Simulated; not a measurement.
# P: a trial structure relaxed, part 2 of 3

Aim: relax P from this start, dhcp type (P6_3/mmc, No. 194), and see where it ends.

DFT PBE, scalar-relativistic, plane waves, PAW.

**4. A loose first relaxation (candidate A)**

Input file input.yaml:

```yaml
crystal:
  lattice:
    - [2.7043222162, 0.0, 0.0]
    - [-1.3521611081, 2.3420117392, 0.0]
    - [0.0, 0.0, 9.2625886189]
  atoms:
    - { symbol: P, position: [0.0, 0.0, 0.0] }
    - { symbol: P, position: [0.0, 0.0, 0.5] }
    - { symbol: P, position: [0.3333333333, 0.6666666667, 0.75] }
    - { symbol: P, position: [0.6666666667, 0.3333333333, 0.25] }
basis:
  ecutwfc: 420
kpoints:
  mp_grid: { grid: [9, 9, 2] }
hamiltonian:
  xc: pbe
scf:
  occupations: { method: gaussian, width: 0.1 }
  lower_state_search: "off"
output:
  forces: true
  stress: true
  eigenvalues: true
relax:
  adjacent_minimum: "off"
  f_tol: 0.04
  max_steps: 70
  cell: { stress_tol: 0.4 }
```

The program printed:

```text
Warning: RAYON_NUM_THREADS=1 ignored (pool sized by the plan → 1); use --threads N
Engine: dft, aarch64-unknown-linux-gnu
Pseudopotentials: kind: paw
Pseudopotential: P, paw, valence charge 5, recommended cutoff 420 eV (normal), P.paw
Functional definition: PBE
  parameter kappa = 0.804
  parameter beta = 0.06672455060314922
  exchange = pbe_x(kappa = kappa, mu = beta*pi^2/3)
  correlation = pbe_c(beta = beta)
Crystal: 4 atoms, lattice volume = 58.665 Å³
Basis set: ecut = 420 eV, 1165 PW (Γ), exchange–correlation on 40×40×128 points (8 copies of the dense FFT grid, shifted against one another)
Bands: 14, of which v1, the nominal top of the filled ones, is band 10 counted from 1 (9 counted from 0)
Symmetry: 24 space group operations
Space group: P63/mmc (ITA 194), of the structure as read, at distance tolerance 3.9e-5 Å
k-points: 24 of 162
Non-local potential: P, projectors of the file, l = 0: 2, l = 1: 2, l = 2: 2
PAW form: soft (Blöchl's): semilocal exchange-correlation on the pseudo side does not see the compensation charge
PAW one-centre angular grid: P, 110 points (default); XC on 64 Gauss nodes
Initial density: superposition of atomic densities (neutral atoms: chi_scale 0, normalization atom), corrected by the library's trained network
Initial wavefunctions: pseudopotential atomic-orbital guess
Functional: x = pbe(κ = 0.804, μ = 0.2195149727645171), c = pbe(β = 0.06672455060314922)
SCF iter   1: F=—  HF=-3019.317894 eV  |F-HF|=—  |Δ(HF+E_count)|=         —  Δρ=2.56e-3  dr2=5.36e-3  ethr=1.77e-3  ⟨swp⟩=6.8  Hψ=4847  notcnv=0  defer=1
automatic band count: the SCF goes on with 18 bands, as 14 were too few: the levels above may hold too much charge
preconditioner: auto → none  [metal: Δε(μ)=0.047 eV  Ē_g=10.351 eV  σ=0.100 eV  W_gap=0.26  n_scr=6 (ndim 8)  ℏωp=21.7 eV  f_vac=0.000  D(μ)=3.87/eV (n_scr^D=52)  sad-step TF]
SCF iter   2: F=—  HF=-3019.317769 eV  |F-HF|=—  |Δ(HF+E_count)|=   1.25e-4  Δρ=1.68e-3  dr2=3.05e-3  ethr=2.68e-5  ⟨swp⟩=1.3  Hψ=642  notcnv=0  defer=2
SCF iter   3: F=—  HF=-3019.317553 eV  |F-HF|=—  |Δ(HF+E_count)|=   2.16e-4  Δρ=2.29e-4  dr2=1.13e-5  ethr=1.53e-5  ⟨swp⟩=2.2  Hψ=534  notcnv=0  defer=2
SCF iter   4: F=—  HF=-3019.317558 eV  |F-HF|=—  |Δ(HF+E_count)|=   4.81e-6  Δρ=5.22e-5  dr2=8.99e-7  ethr=5.63e-8  ⟨swp⟩=2.6  Hψ=616  notcnv=0  defer=2
iter 5 did not close the SCF: its close was put off for the readings that it lacked (scf_convergence_deferred on its scf_iter line)
SCF iter   5: F=-3019.317559 eV  HF=-3019.317559 eV  |F-HF|=8.23e-9  |Δ(HF+E_count)|=   7.08e-7  Δρ=7.02e-6  dr2=1.54e-8  ethr=4.49e-9  ⟨swp⟩=2.0  Hψ=605  notcnv=0  defer=2
SCF iter   6: F=-3019.317559 eV  HF=-3019.317559 eV  |F-HF|=1.46e-10  |Δ(HF+E_count)|=   1.01e-8  Δρ=1.21e-6  dr2=4.79e-10  ethr=7.68e-11  ⟨swp⟩=6.2  Hψ=2030  notcnv=0
SCF 1 converged in 6 iterations: F = -3019.317559 eV  dr2 = 4.79e-10
relax step   1: F+E_penalty+E_count = -3019.31755877 eV  Δ(F+E_penalty+E_count) = +0.000e0 eV  max|allowed force component| = 1.087e-16 eV/Å  Δτ_max = 0.0000 Å  P = +0.123 GPa  Ω = 58.665 Å³  (6 SCF iters, dr2 threshold 1.00e-7 eV, accepted)
Crystal: 4 atoms, lattice volume = 58.562 Å³
Bands: 18, of which v1, the nominal top of the filled ones, is band 10 counted from 1 (9 counted from 0)
Initial density: handed on by an earlier stage of this run
Initial wavefunctions: those handed on with the density
iter 1 solved again at ethr=3.45e-6 eV; its pass at ethr=3.10e-3 eV (dr2=6.90e-4 eV) is discarded
SCF iter   1: F=—  HF=-3019.337261 eV  |F-HF|=—  |Δ(HF+E_count)|=         —  Δρ=1.08e-3  dr2=7.06e-4  ethr=3.45e-6  ⟨swp⟩=1.9  Hψ=2964  notcnv=0
preconditioner: auto → none  [metal: Δε(μ)=0.087 eV  Ē_g=10.362 eV  σ=0.100 eV  W_gap=0.45  n_scr=6 (ndim 8)  ℏωp=21.7 eV  f_vac=0.000  D(μ)=2.67/eV (n_scr^D=26)]
SCF iter   2: F=—  HF=-3019.337111 eV  |F-HF|=—  |Δ(HF+E_count)|=   1.50e-4  Δρ=4.52e-4  dr2=1.22e-4  ethr=3.45e-6  ⟨swp⟩=1.1  Hψ=434  notcnv=0
SCF iter   3: F=—  HF=-3019.337089 eV  |F-HF|=—  |Δ(HF+E_count)|=   2.25e-5  Δρ=6.32e-5  dr2=1.05e-6  ethr=6.08e-7  ⟨swp⟩=1.9  Hψ=598  notcnv=0
iter 4 did not close the SCF: its close was put off for the readings that it lacked (scf_convergence_deferred on its scf_iter line)
SCF iter   4: F=-3019.337089 eV  HF=-3019.337089 eV  |F-HF|=3.53e-9  |Δ(HF+E_count)|=   3.53e-7  Δρ=1.06e-5  dr2=4.38e-8  ethr=5.26e-9  ⟨swp⟩=1.7  Hψ=521  notcnv=0
iter 5 did not close the SCF: its close was put off for the readings that it lacked (scf_convergence_deferred on its scf_iter line)
SCF iter   5: F=-3019.337089 eV  HF=-3019.337089 eV  |F-HF|=1.27e-11  |Δ(HF+E_count)|=   8.81e-9  Δρ=7.43e-7  dr2=2.10e-10  ethr=2.19e-10  ⟨swp⟩=1.7  Hψ=501  notcnv=0
SCF iter   6: F=-3019.337089 eV  HF=-3019.337089 eV  |F-HF|=4.55e-13  |Δ(HF+E_count)|=  5.23e-11  Δρ=9.44e-8  dr2=3.91e-12  ethr=1.05e-12  ⟨swp⟩=2.5  Hψ=1668  notcnv=0
SCF 2 converged in 6 iterations: F = -3019.337089 eV  dr2 = 3.91e-12
relax step   2: F+E_penalty+E_count = -3019.33708888 eV  Δ(F+E_penalty+E_count) = -1.953e-2 eV  max|allowed force component| = 1.573e-16 eV/Å  Δτ_max = 0.0000 Å  P = +0.445 GPa  Ω = 58.562 Å³  energy of the carried Pulay correction = +1.279e-5 eV  (6 SCF iters, dr2 threshold 4.00e-7 eV, accepted)
Crystal: 4 atoms, lattice volume = 58.545 Å³
Basis set: ecut = 420 eV, 1151 PW (Γ), exchange–correlation on 40×40×128 points (8 copies of the dense FFT grid, shifted against one another)
iter 1 solved again at ethr=1.68e-5 eV; its pass at ethr=3.10e-3 eV (dr2=3.35e-3 eV) is discarded
SCF iter   1: F=—  HF=-3019.382569 eV  |F-HF|=—  |Δ(HF+E_count)|=         —  Δρ=2.39e-3  dr2=3.52e-3  ethr=1.68e-5  ⟨swp⟩=2.5  Hψ=3350  notcnv=0
preconditioner: auto → none  [insulator: Δε(μ)=0.141 eV  Ē_g=10.326 eV  σ=0.100 eV  W_gap=0.61  n_scr=6 (ndim 8)  ℏωp=21.7 eV  f_vac=0.000  D(μ)=2.17/eV (n_scr^D=6)  ε∞_Penn≈5.4]
SCF iter   2: F=—  HF=-3019.381668 eV  |F-HF|=—  |Δ(HF+E_count)|=   9.01e-4  Δρ=9.16e-4  dr2=4.13e-4  ethr=1.68e-5  ⟨swp⟩=1.0  Hψ=434  notcnv=0
SCF iter   3: F=—  HF=-3019.381608 eV  |F-HF|=—  |Δ(HF+E_count)|=   5.97e-5  Δρ=1.68e-4  dr2=7.15e-6  ethr=2.07e-6  ⟨swp⟩=2.2  Hψ=649  notcnv=0
SCF iter   4: F=—  HF=-3019.381611 eV  |F-HF|=—  |Δ(HF+E_count)|=   3.18e-6  Δρ=1.27e-5  dr2=1.19e-7  ethr=3.58e-8  ⟨swp⟩=1.1  Hψ=443  notcnv=0
iter 5 did not close the SCF: its close was put off for the readings that it lacked (scf_convergence_deferred on its scf_iter line)
SCF iter   5: F=-3019.381611 eV  HF=-3019.381611 eV  |F-HF|=4.14e-11  |Δ(HF+E_count)|=   2.85e-8  Δρ=1.38e-6  dr2=6.16e-10  ethr=5.95e-10  ⟨swp⟩=2.5  Hψ=670  notcnv=0
SCF iter   6: F=-3019.381611 eV  HF=-3019.381611 eV  |F-HF|=0.00e0  |Δ(HF+E_count)|=  4.14e-11  Δρ=2.86e-7  dr2=3.48e-11  ethr=3.08e-12  ⟨swp⟩=2.8  Hψ=1712  notcnv=0
SCF 3 converged in 6 iterations: F = -3019.381611 eV  dr2 = 3.48e-11
relax step   3: F+E_penalty+E_count = -3019.38161108 eV  Δ(F+E_penalty+E_count) = -4.452e-2 eV  max|allowed force component| = 2.197e-16 eV/Å  Δτ_max = 0.0000 Å  P = +0.442 GPa  Ω = 58.545 Å³  energy of the carried Pulay correction = +1.208e-6 eV  (6 SCF iters, dr2 threshold 4.00e-7 eV, accepted)
[... from here on, the SCF cycles and remarks between the steps are left out ...]
relax step   4: F+E_penalty+E_count = -3019.49053870 eV  Δ(F+E_penalty+E_count) = -1.089e-1 eV  max|allowed force component| = 1.156e-17 eV/Å  Δτ_max = 0.0000 Å  P = -2.191 GPa  Ω = 59.372 Å³  energy of the carried Pulay correction = -1.611e-4 eV  (6 SCF iters, dr2 threshold 4.00e-7 eV, accepted)
relax step   5: F+E_penalty+E_count = -3019.64235650 eV  Δ(F+E_penalty+E_count) = -1.518e-1 eV  max|allowed force component| = 7.401e-17 eV/Å  Δτ_max = 0.0000 Å  P = +1.353 GPa  Ω = 57.272 Å³  energy of the carried Pulay correction = +1.980e-4 eV  (6 SCF iters, dr2 threshold 4.00e-7 eV, accepted)
relax step   6: F+E_penalty+E_count = -3019.95295843 eV  Δ(F+E_penalty+E_count) = -3.106e-1 eV  max|allowed force component| = 1.850e-17 eV/Å  Δτ_max = 0.0000 Å  P = -2.951 GPa  Ω = 60.301 Å³  energy of the carried Pulay correction = -3.669e-4 eV  (6 SCF iters, dr2 threshold 4.00e-7 eV, accepted)
relax step   7: F+E_penalty+E_count = -3020.33371182 eV  Δ(F+E_penalty+E_count) = -3.808e-1 eV  max|allowed force component| = 9.252e-18 eV/Å  Δτ_max = 0.0000 Å  P = +1.004 GPa  Ω = 58.524 Å³  energy of the carried Pulay correction = -7.279e-5 eV  (6 SCF iters, dr2 threshold 4.00e-7 eV, accepted)
relax step   8: F+E_penalty+E_count = -3020.84996621 eV  Δ(F+E_penalty+E_count) = -5.163e-1 eV  max|allowed force component| = 2.220e-16 eV/Å  Δτ_max = 0.0000 Å  P = +0.663 GPa  Ω = 57.647 Å³  energy of the carried Pulay correction = +6.299e-5 eV  (6 SCF iters, dr2 threshold 4.00e-7 eV, accepted)
relax step   9: F+E_penalty+E_count = -3021.14421251 eV  Δ(F+E_penalty+E_count) = -2.942e-1 eV  max|allowed force component| = 1.110e-16 eV/Å  Δτ_max = 0.0000 Å  P = +5.579 GPa  Ω = 55.763 Å³  energy of the carried Pulay correction = +3.909e-4 eV  (5 SCF iters, dr2 threshold 4.00e-7 eV, accepted)
relax step  10: F+E_penalty+E_count = -3021.22988358 eV  Δ(F+E_penalty+E_count) = -8.567e-2 eV  max|allowed force component| = 6.939e-17 eV/Å  Δτ_max = 0.0000 Å  P = -1.776 GPa  Ω = 59.948 Å³  energy of the carried Pulay correction = -3.843e-4 eV  (6 SCF iters, dr2 threshold 4.00e-7 eV, accepted)
relax step  11: F+E_penalty+E_count = -3021.23759225 eV  Δ(F+E_penalty+E_count) = -7.709e-3 eV  max|allowed force component| = 5.089e-17 eV/Å  Δτ_max = 0.0000 Å  P = -0.322 GPa  Ω = 59.085 Å³  energy of the carried Pulay correction = -2.325e-4 eV  (6 SCF iters, dr2 threshold 4.00e-7 eV, accepted)
relax step  12: F+E_penalty+E_count = -3021.24973421 eV  Δ(F+E_penalty+E_count) = -1.214e-2 eV  max|allowed force component| = 3.701e-17 eV/Å  Δτ_max = 0.0000 Å  P = +1.665 GPa  Ω = 58.189 Å³  energy of the carried Pulay correction = -7.712e-5 eV  (5 SCF iters, dr2 threshold 4.00e-7 eV, accepted)
relax step  13: F+E_penalty+E_count = -3021.04131925 eV  Δ(F+E_penalty+E_count) = +2.084e-1 eV  max|allowed force component| = 9.252e-18 eV/Å  Δτ_max = 0.0000 Å  P = +7.417 GPa  Ω = 56.136 Å³  energy of the carried Pulay correction = +2.785e-4 eV  (5 SCF iters, dr2 threshold 4.00e-7 eV, rejected (line search))
relax step  14: F+E_penalty+E_count = -3021.26685962 eV  Δ(F+E_penalty+E_count) = -1.713e-2 eV  max|allowed force component| = 1.110e-16 eV/Å  Δτ_max = 0.0000 Å  P = +0.134 GPa  Ω = 59.063 Å³  energy of the carried Pulay correction = -2.406e-4 eV  (6 SCF iters, accepted)
relax step  15: F+E_penalty+E_count = -3021.26709174 eV  Δ(F+E_penalty+E_count) = -2.321e-4 eV  max|allowed force component| = 8.789e-17 eV/Å  Δτ_max = 0.0000 Å  P = +0.011 GPa  Ω = 59.098 Å³  energy of the carried Pulay correction = -2.457e-4 eV  (6 SCF iters, dr2 threshold 4.00e-7 eV, accepted)
relax step  16: F+E_penalty+E_count = -3021.37788676 eV  Δ(F+E_penalty+E_count) = -1.108e-1 eV  max|allowed force component| = 8.789e-17 eV/Å  Δτ_max = 0.0000 Å  P = +1.826 GPa  Ω = 59.098 Å³  stress off target by 2.91e0 GPa  SCF on the basis re-selected at this cell (its energy is not comparable with the rows above)  (6 SCF iters)
relax step  17: F+E_penalty+E_count = -3021.38934545 eV  Δ(F+E_penalty+E_count) = -1.146e-2 eV  max|allowed force component| = 1.619e-16 eV/Å  Δτ_max = 0.0000 Å  P = +0.378 GPa  Ω = 60.041 Å³  energy of the carried Pulay correction = -1.670e-4 eV  (6 SCF iters, dr2 threshold 4.00e-7 eV, accepted)
relax step  18: F+E_penalty+E_count = -3021.38966998 eV  Δ(F+E_penalty+E_count) = -3.245e-4 eV  max|allowed force component| = 3.701e-17 eV/Å  Δτ_max = 0.0000 Å  P = +0.017 GPa  Ω = 60.274 Å³  energy of the carried Pulay correction = -2.068e-4 eV  (6 SCF iters, dr2 threshold 4.00e-7 eV, accepted)
iter 1 solved again at ethr=6.59e-8 eV; its pass at ethr=3.10e-3 eV (dr2=1.32e-5 eV) is discarded
SCF iter   1: F=—  HF=-3021.389933 eV  |F-HF|=—  |Δ(HF+E_count)|=         —  Δρ=1.95e-5  dr2=2.04e-8  ethr=6.59e-8  ⟨swp⟩=3.2  Hψ=3992  notcnv=0
SCF iter   2: F=—  HF=-3021.389936 eV  |F-HF|=—  |Δ(HF+E_count)|=   2.49e-6  Δρ=9.97e-6  dr2=5.35e-9  ethr=1.02e-10  ⟨swp⟩=2.2  Hψ=675  notcnv=0
iter 3 did not close the SCF: its close was put off for the readings that it lacked (scf_convergence_deferred on its scf_iter line)
SCF iter   3: F=-3021.389936 eV  HF=-3021.389936 eV  |F-HF|=3.18e-12  |Δ(HF+E_count)|=   7.66e-8  Δρ=2.37e-7  dr2=1.80e-11  ethr=2.67e-11  ⟨swp⟩=2.0  Hψ=670  notcnv=0
iter 4 did not close the SCF: its close was put off for the readings that it lacked (scf_convergence_deferred on its scf_iter line)
SCF iter   4: F=-3021.389936 eV  HF=-3021.389936 eV  |F-HF|=2.73e-12  |Δ(HF+E_count)|=  7.28e-12  Δρ=8.17e-8  dr2=1.36e-12  ethr=1.00e-12  ⟨swp⟩=1.1  Hψ=434  notcnv=0
iter 5 did not close the SCF: its close was put off for the readings that it lacked (scf_convergence_deferred on its scf_iter line)
SCF iter   5: F=-3021.389936 eV  HF=-3021.389936 eV  |F-HF|=0.00e0  |Δ(HF+E_count)|=  1.82e-12  Δρ=6.49e-9  dr2=3.63e-14  ethr=1.00e-12  ⟨swp⟩=1.1  Hψ=434  notcnv=0
iter 6 did not close the SCF: its close was put off for the readings that it lacked (scf_convergence_deferred on its scf_iter line)
SCF iter   6: F=-3021.389936 eV  HF=-3021.389936 eV  |F-HF|=4.55e-13  |Δ(HF+E_count)|=  9.09e-13  Δρ=1.17e-9  dr2=7.18e-16  ethr=1.00e-12  ⟨swp⟩=1.1  Hψ=435  notcnv=0
SCF iter   7: F=-3021.389936 eV  HF=-3021.389936 eV  |F-HF|=9.09e-13  |Δ(HF+E_count)|=  4.55e-13  Δρ=2.84e-10  dr2=3.34e-17  ethr=1.00e-12  ⟨swp⟩=2.6  Hψ=1467  notcnv=0
SCF 19 converged in 7 iterations: F = -3021.389936 eV  dr2 = 3.34e-17
relax step  19: F+E_penalty+E_count = -3021.38993559 eV  Δ(F+E_penalty+E_count) = -2.656e-4 eV  max|allowed force component| = 1.619e-17 eV/Å  Δτ_max = 0.0000 Å  P = +0.028 GPa  Ω = 60.274 Å³  stress off target by 3.36e-2 GPa  SCF on the basis re-selected at this cell (its energy is not comparable with the rows above)  (7 SCF iters)
basis re-selected at this cell: Δ(F+E_penalty+E_count) = -2.656e-4 eV, ΔP = +0.011 GPa vs the last step (what re-selecting the basis moved, of the pressure what is left beyond the Pulay correction that the steps carried, after the strain that the cell walked since its last selection, with what the two solves' SCF thresholds leave and, on support functions, any second-order correction that the steps lacked; it is no measure of the basis error at this ecutwfc). This SCF's stress stands 3.36e-2 GPa from its target on what of the cell is left free (relax.cell.stress_tol is 4.00e-1 GPa) and its largest allowed force component is 1.62e-17 eV/Å (relax.f_tol is 4.00e-2 eV/Å): within both
SCF converged after 7 iterations
Free energy (F): -3021.389936 eV
Harris-Foulkes:  -3021.389936 eV  (|F-HF|=9.09e-13)
Internal energy: -3021.383571 eV  (E = F + TS)
E sigma→0 (E₀):  -3021.386753 eV
Entropy (-TS):   -0.006364 eV (-1.591 meV/atom)
Fermi energy:    10.597698 eV
--- Per-component energies (eV) ---
  E_band       = 78.727110
  E_kinetic    = 283.135335
  E_local      = -114.112457  (includes V_loc(G=0)·N_el)
  E_nonlocal   = 133.404122
  E_hartree    = 25.513846
  E_xc         = -247.106397
  E_vxc        = -245.031435  (∫ρ·V_xc dr)
  E_paw        = -2276.778454  (= ΣΔE_a)
  E_vpaw       = -29.696160  (= ΣTr[D̂ρ^β])
  E_aug_tail   = 0.000013  (compensation charges beyond the density's cutoff)
  E_ewald      = -825.439579
  E_smearing   = -0.006364  (= −TS)
  E_closure    = -0.000000  (closes the sum)
  Σ components = -3021.389936   (vs F -3021.389936, Δ=0.00e0)
--- Forces (eV/Å), atoms counted from 1 ---
  atom   1  P     -0.00000000     0.00000000     0.00000000
  atom   2  P     -0.00000000     0.00000000     0.00000000
  atom   3  P     -0.00000000    -0.00000000     0.00000000
  atom   4  P      0.00000000    -0.00000000     0.00000000
  max |Σ_I F_I| component: 3.70e-17 eV/Å
--- Stress (GPa, compression-positive) ---
        0.033574       0.000000       0.000000
        0.000000       0.033574       0.000000
        0.000000       0.000000       0.016310
  P = ⅓ Tr σ = 0.0278 GPa (0.278 kbar)
--- Band table (eV; the first three rows and the last of 24) ---
  k-point 0: bands = ["-5.7114", "-2.1570", "-2.0017", "7.3629", "7.8403", "8.4581", "8.4581", "10.0020", "10.0020", "11.3070", "11.3070", "12.2956", "13.5515", "13.8835", "13.8835", "14.0811", "16.1825", "16.1825"]
  k-point 1: bands = ["-4.7949", "-4.7949", "2.2801", "2.2801", "9.0659", "9.0659", "9.0659", "9.0659", "10.9036", "10.9036", "12.2878", "12.2878", "12.2878", "12.2878", "15.1913", "15.1913", "17.7212", "17.7212"]
  k-point 2: bands = ["-5.5189", "-1.9842", "-1.8190", "6.1214", "7.4794", "7.9035", "8.4110", "9.7083", "9.9004", "10.2092", "10.9931", "13.0435", "13.3316", "14.0534", "14.4557", "14.5935", "15.6453", "16.0349"]
  k-point 23: bands = ["-0.6367", "-0.6367", "-0.3435", "-0.3435", "3.2621", "3.2621", "6.7486", "6.7486", "8.3901", "8.3901", "9.6365", "9.6365", "16.2861", "16.2861", "17.1654", "17.1654", "18.9490", "18.9490"]
--- Relaxed structure (17 steps of the walk, 16 accepted, 2 SCFs on fresh bases) ---
  F+E_penalty+E_count = -3021.38993559 eV   max|allowed force component| = 1.619e-17 eV/Å   (the final SCF, on the basis selected at the relaxed cell)
  cell:  # Å, volume = 60.2741 Å³
    - [3.3664490557771978, -2.234023366743423e-34, 0.0]
    - [-1.6832245278885989, 2.9154304028491898, 0.0]
    - [0.0, 0.0, 6.141240142371286]
  atoms:
    - { symbol: P, position: [-4.5975716097064724e-35, -4.129367483994701e-34, 2.203964722952874e-36] }
    - { symbol: P, position: [-3.028799417350686e-35, -4.459160090002834e-34, 0.4999999999999999] }
    - { symbol: P, position: [0.33333333333333326, 0.6666666666666666, 0.7499999999999998] }
    - { symbol: P, position: [0.6666666666666667, 0.3333333333333333, 0.24999999999999994] }
```

Run time: 26 s. Hardware: 1 thread of an Arm CPU, shared host; peak memory 0.31 GiB.

Step by step:

| step | energy from step 1 (eV/cell) | largest force component (eV/Å) | pressure (GPa) | volume (Å³) |
| --- | --- | --- | --- | --- |
| 1 | 0.0000 | 0.0000 | 0.12 | 58.67 |
| 2 | -0.0195 | 0.0000 | 0.44 | 58.56 |
| 3 | -0.0641 | 0.0000 | 0.44 | 58.54 |
| 4 | -0.1730 | 0.0000 | -2.19 | 59.37 |
| 5 | -0.3248 | 0.0000 | 1.35 | 57.27 |
| 6 | -0.6354 | 0.0000 | -2.95 | 60.30 |
| 7 | -1.0162 | 0.0000 | 1.00 | 58.52 |
| 8 | -1.5324 | 0.0000 | 0.66 | 57.65 |
| 9 | -1.8267 | 0.0000 | 5.58 | 55.76 |
| 10 | -1.9123 | 0.0000 | -1.78 | 59.95 |
| 11 | -1.9200 | 0.0000 | -0.32 | 59.09 |
| 12 | -1.9322 | 0.0000 | 1.67 | 58.19 |
| 13 | -1.7238 | 0.0000 | 7.42 | 56.14 |
| 14 | -1.9493 | 0.0000 | 0.13 | 59.06 |
| 15 | -1.9495 | 0.0000 | 0.01 | 59.10 |
| 16 | -2.0603 | 0.0000 | 1.83 | 59.10 |
| 17 | -2.0718 | 0.0000 | 0.38 | 60.04 |
| 18 | -2.0721 | 0.0000 | 0.02 | 60.27 |
| 19 | -2.0724 | 0.0000 | 0.03 | 60.27 |

Step 1 is the start. Steps 16, 19 each repeat the geometry before them on a plane-wave basis chosen anew, so the energy can jump there without any move. The walk judges its steps with a correction for the finite basis (Pulay term) that this column leaves out, so accepted steps can climb here and lower ones be refused.

|  | before | after | change |
| --- | --- | --- | --- |
| a (Å) | 2.704 | 3.366 | +24.5 % |
| b (Å) | 2.704 | 3.366 | +24.5 % |
| c (Å) | 9.263 | 6.141 | -33.7 % |
| volume (Å³/atom) | 14.67 | 15.07 | +2.7 % |
| shortest distance (Å) | 2.704 | 2.477 | -8.4 % |
| space group (0.01 Å) | P6_3/mmc | P6_3/mmc | same |

Forces and stress were held to the start's 24 operations: a distortion of lower symmetry was not tested.

**5. Coarse relaxation (candidate A)**

Edit input.yaml of step 4 so:

```diff
@@ -2,5 +2,5 @@
   lattice:
-    - [2.7043222162, 0.0, 0.0]
-    - [-1.3521611081, 2.3420117392, 0.0]
-    - [0.0, 0.0, 9.2625886189]
+    - [3.3664490558, 0.0, 0.0]
+    - [-1.6832245279, 2.9154304028, 0.0]
+    - [0.0, 0.0, 6.1412401424]
   atoms:
@@ -13,3 +13,3 @@
 kpoints:
-  mp_grid: { grid: [9, 9, 2] }
+  mp_grid: { grid: [6, 6, 4] }
 hamiltonian:
```

The program printed, cut to the lines that bear on the results:

```text
Warning: RAYON_NUM_THREADS=1 ignored (pool sized by the plan → 1); use --threads N
[...]
Pseudopotentials: kind: paw
Pseudopotential: P, paw, valence charge 5, recommended cutoff 420 eV (normal), P.paw
Functional definition: PBE
[...]
Crystal: 4 atoms, lattice volume = 60.274 Å³
Basis set: ecut = 420 eV, 1185 PW (Γ), exchange–correlation on 48×48×90 points (8 copies of the dense FFT grid, shifted against one another)
[...]
  cell:  # Å, volume = 60.4513 Å³
    - [3.39141679080988, 0.0, 0.0]
    - [-1.69570839540494, 2.937053095662451, 0.0]
    - [0.0, 0.0, 6.068941519230418]
  atoms:
    - { symbol: P, position: [1.5255876741235514e-34, 0.0, 0.0] }
    - { symbol: P, position: [1.5255876741235514e-34, 0.0, 0.5] }
    - { symbol: P, position: [0.3333333333333333, 0.6666666666666667, 0.7500000000000001] }
    - { symbol: P, position: [0.6666666666666666, 0.3333333333333333, 0.25] }
```

Run time: 3.3 s. Hardware: 1 thread of an Arm CPU, shared host; peak memory 0.3 GiB.

Step by step:

| step | E - E(step 1) (eV/cell) | largest force component (eV/Å) | pressure (GPa) | volume (Å³) |
| --- | --- | --- | --- | --- |
| 1 | 0.0000 | 0.0000 | 0.03 | 60.27 |
| 2 | -0.0038 | 0.0000 | 0.06 | 60.45 |
| 3 | -0.0038 | 0.0000 | 0.06 | 60.45 |

Step 1 is the start. Step 3 repeats the geometry before it on a plane-wave basis chosen anew for that cell, so its energy need not be comparable with the rows above.

|  | before | after | change |
| --- | --- | --- | --- |
| a (Å) | 3.366 | 3.391 | +0.7 % |
| b (Å) | 3.366 | 3.391 | +0.7 % |
| c (Å) | 6.141 | 6.069 | -1.2 % |
| volume (Å³/atom) | 15.07 | 15.11 | +0.3 % |
| shortest distance (Å) | 2.477 | 2.477 | 0.0 % |
| space group (0.01 Å) | P6_3/mmc | P6_3/mmc | same |

The run keeps the 24 symmetry operations of the start, so it could not have lowered the symmetry.

[end of part 2 of 3]
